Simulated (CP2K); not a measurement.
**TiHSeCl2F (SMILES [F][Ti]([Cl])([Cl])[SeH]) at PM6**

Aim: the energy difference between two shapes of TiHSeCl2F at PM6, from 2 runs. 

The calculation is run with CP2K 2026.2.

3 further runs of the same task are left out: 2 that didn't finish, 1 set aside as unsound or not needed.

## 1. Starting point

TiHSeCl2F: 6 atoms, total charge 0, spin state singlet. As SMILES, `[F][Ti]([Cl])([Cl])[SeH]`. The shape comes from a force field and isn't a relaxed structure. This is one conformer, not always the lowest.

Bond lengths: F1–Ti2 1.959 Å, Ti2–Cl3 2.325 Å, Ti2–Cl4 2.258 Å, Ti2–Se5 2.539 Å, Se5–H6 1.523 Å. Angles: F1–Ti2–Cl3 108.5°, F1–Ti2–Cl4 110.5°, F1–Ti2–Se5 110.7°, Cl3–Ti2–Cl4 108.4°, Cl3–Ti2–Se5 109.0°, Cl4–Ti2–Se5 109.7°, Ti2–Se5–H6 91.4°.

## 2. A single-point energy at PM6

Contents of molecule.inp:

```
&global
   project molecule
   run_type ENERGY
   print_level MEDIUM
&end global

&force_eval
   method QS
   &dft
      &qs
         method PM6
         eps_default 1.0E-10
         &se
            &coulomb
               cutoff [angstrom] 50
               rc_range [angstrom] 0
            &end coulomb
            &exchange
               cutoff [angstrom] 50
               rc_range [angstrom] 0
            &end exchange
         &end se
      &end qs
      &poisson
         periodic NONE
         poisson_solver ANALYTIC
      &end poisson
      # SCF settings
      &scf
         scf_guess ATOMIC
         eps_scf 1.0E-06
         max_scf 100
         added_mos 4
         &diagonalization
            algorithm STANDARD
         &end diagonalization
         &mixing
            method DIRECT_P_MIXING
            alpha 0.4
         &end mixing
         &smear ON
            method FERMI_DIRAC
            electronic_temperature [K] 300
         &end smear
      &end scf
      &print
         &moments
            periodic F
            reference COM
            max_moment 1
         &end moments
         &mo ON
            energies T
            occupation_numbers T
            ndigits 6
            &each
               qs_scf 0
            &end each
            add_last NUMERIC
         &end mo
         &hirshfeld OFF
         &end hirshfeld
      &end print
   &end dft
   # structure
   &subsys
      # vacuum box
      &cell
         abc 19.5 19.6 19.4
         periodic NONE
      &end cell
      &coord
         F      0.776000    -0.953200     2.109700
         Ti     0.138300    -0.462400     0.324000
         Cl     1.479500    -1.518600    -1.254700
         Cl    -1.991200    -1.152700     0.027300
         Se     0.278100     2.049700    -0.019100
         H     -0.638600     1.973100    -1.233300
      &end coord
      &topology
         &center_coordinates
         &end center_coordinates
      &end topology
   &end subsys
&end force_eval
```

Command:

```
$ OMP_NUM_THREADS=1 cp2k.psmp molecule.inp > molecule.out
```

The program printed, shortened:

```text
CP2K| version string:                                       CP2K version 2026.2
[...]
 GLOBAL| Method name                                                        CP2K
[...]
 GLOBAL| Run type                                                         ENERGY
[...]
                             - Atoms:                                          6
[...]
                             - Spherical basis functions:                     36
[...]
 Number of electrons:                                                         32
[...]
     1 P_Mix/Diag. 0.40E+00    0.0     1.12110368       -41.4434092501 -4.14E+01
[...]
    28 DIIS/Diag.  0.46E-07    0.0     0.00000020       -44.4617832407 -1.83E-12
  *** SCF run converged in    28 steps ***
  Core-core repulsion energy [eV]:                           1635.54816415576670
  Core Hamiltonian energy [eV]:                             -1948.32977641690013
  Two-electron integral energy [eV]:                        -1794.17007689622233
  Electronic energy [eV]:                                   -2845.41481486501107
  Electronic entropic energy:                                  -0.00000000000000
  Fermi energy:                                                -0.14538124174905
  Total energy [eV]:                                        -1209.86665070924460
  Atomic reference energy [eV]:                              1200.77518695302388
  Heat of formation [kcal/mol]:                              -209.65415142316081
[...]
 SE_DIPOLE| Moment [Debye]          1.37699996      -1.59444600       1.88118957
 SE_DIPOLE| Derivative [a.u.]       0.00000000       0.00000000       0.00000000
 ENERGY| Total FORCE_EVAL ( QS ) energy [hartree]            -44.461783240683658
[...]
```

Run time: 1.3 s. Hardware: 1 thread of Intel Xeon Platinum 8488C (Sapphire Rapids), shared host; peak memory 0.19 GiB.

## 3. The distorted shape

Contents of gas.inp:

```
&FORCE_EVAL
  METHOD QS
  &DFT
    &QS
      METHOD PM6
      EPS_DEFAULT 1.0E-10
      &SE
        &COULOMB
          CUTOFF [angstrom] 50
          RC_RANGE [angstrom] 0
        &END COULOMB
        &EXCHANGE
          CUTOFF [angstrom] 50
          RC_RANGE [angstrom] 0
        &END EXCHANGE
      &END SE
    &END QS
    &POISSON
      PERIODIC NONE
      POISSON_SOLVER ANALYTIC
    &END POISSON
    &SCF
      SCF_GUESS ATOMIC
      EPS_SCF 1.0E-06
      MAX_SCF 100
      ADDED_MOS 4
      &DIAGONALIZATION
        ALGORITHM STANDARD
      &END DIAGONALIZATION
      &MIXING
        METHOD DIRECT_P_MIXING
        ALPHA 0.4
      &END MIXING
      &SMEAR ON
        METHOD FERMI_DIRAC
        ELECTRONIC_TEMPERATURE [K] 300
      &END SMEAR
    &END SCF
    &PRINT
      &MOMENTS
        PERIODIC F
        REFERENCE COM
        MAX_MOMENT 1
      &END MOMENTS
      &MO ON
        ENERGIES T
        OCCUPATION_NUMBERS T
        NDIGITS 6
        &EACH
          QS_SCF 0
        &END EACH
        ADD_LAST NUMERIC
      &END MO
      &HIRSHFELD OFF
      &END HIRSHFELD
    &END PRINT
  &END DFT
  ! atoms, cell and kinds
  &SUBSYS
    ! box in angstrom
    &CELL
      ABC 19.5 19.6 19.5
      PERIODIC NONE
    &END CELL
    &COORD
      F      0.845397    -0.939376     2.157443
      Ti     0.107435    -0.498057     0.308890
      Cl     1.425505    -1.511851    -1.302436
      Cl    -2.058574    -1.063542    -0.005190
      Se     0.293883     2.081860    -0.005219
      H     -0.675193     1.913562    -1.215262
    &END COORD
    &TOPOLOGY
      &CENTER_COORDINATES
      &END CENTER_COORDINATES
    &END TOPOLOGY
  &END SUBSYS
&END FORCE_EVAL

&GLOBAL
  PROJECT_NAME gas
  RUN_TYPE ENERGY
  PRINT_LEVEL MEDIUM
&END GLOBAL
```

Command:

```
$ OMP_NUM_THREADS=1 cp2k.psmp -i gas.inp -o gas.out
```

The program printed, shortened:

```text
CP2K| version string:                                       CP2K version 2026.2
[...]
 GLOBAL| Method name                                                        CP2K
[...]
 GLOBAL| Run type                                                         ENERGY
[...]
                             - Atoms:                                          6
[...]
                             - Spherical basis functions:                     36
[...]
 Number of electrons:                                                         32
[...]
     1 P_Mix/Diag. 0.40E+00    0.0     1.09917969       -41.4752964173 -4.15E+01
[...]
    30 DIIS/Diag.  0.83E-07    0.0     0.00000035       -44.4403302078 -2.47E-12
  *** SCF run converged in    30 steps ***
  Core-core repulsion energy [eV]:                           1617.70301908800207
  Core Hamiltonian energy [eV]:                             -1949.22171900532544
  Two-electron integral energy [eV]:                        -1755.52836815713181
  Electronic energy [eV]:                                   -2826.98590308389112
  Electronic entropic energy:                                  -0.00000000000000
  Fermi energy:                                                -0.14987133324072
  Total energy [eV]:                                        -1209.28288399588928
  Atomic reference energy [eV]:                              1200.77518695302388
  Heat of formation [kcal/mol]:                              -196.19217014057216
[...]
 SE_DIPOLE| Moment [Debye]          1.61397426      -1.09808746       2.27722506
 SE_DIPOLE| Derivative [a.u.]       0.00000000       0.00000000       0.00000000
 ENERGY| Total FORCE_EVAL ( QS ) energy [hartree]            -44.440330207775354
[...]
```

Run time: 1.3 s. Hardware: 1 thread of Intel Xeon Platinum 8488C (Sapphire Rapids), shared host; peak memory 0.19 GiB.

## 4. Summary of results

Level: PM6.

| quantity | value |
| --- | --- |
| first shape: total energy | -44.46178 Eh |
| first shape: dipole moment | 2.82 D |
| first shape: HOMO energy | -9.77 eV |
| first shape: LUMO energy | -3.08 eV |
| first shape: HOMO–LUMO gap | 6.70 eV |
| first shape: heat of formation | -209.7 kcal/mol |
| distorted shape: total energy | -44.44033 Eh |
| distorted shape: dipole moment | 3.00 D |
| distorted shape: HOMO energy | -9.66 eV |
| distorted shape: LUMO energy | -3.20 eV |
| distorted shape: HOMO–LUMO gap | 6.46 eV |
| distorted shape: heat of formation | -196.2 kcal/mol |
| energy change with the atoms displaced | 0.584 eV |

With the atoms displaced the energy rises by 0.58 eV (56.3 kJ/mol). The first shape isn't relaxed at this level, so the change isn't measured from a minimum.
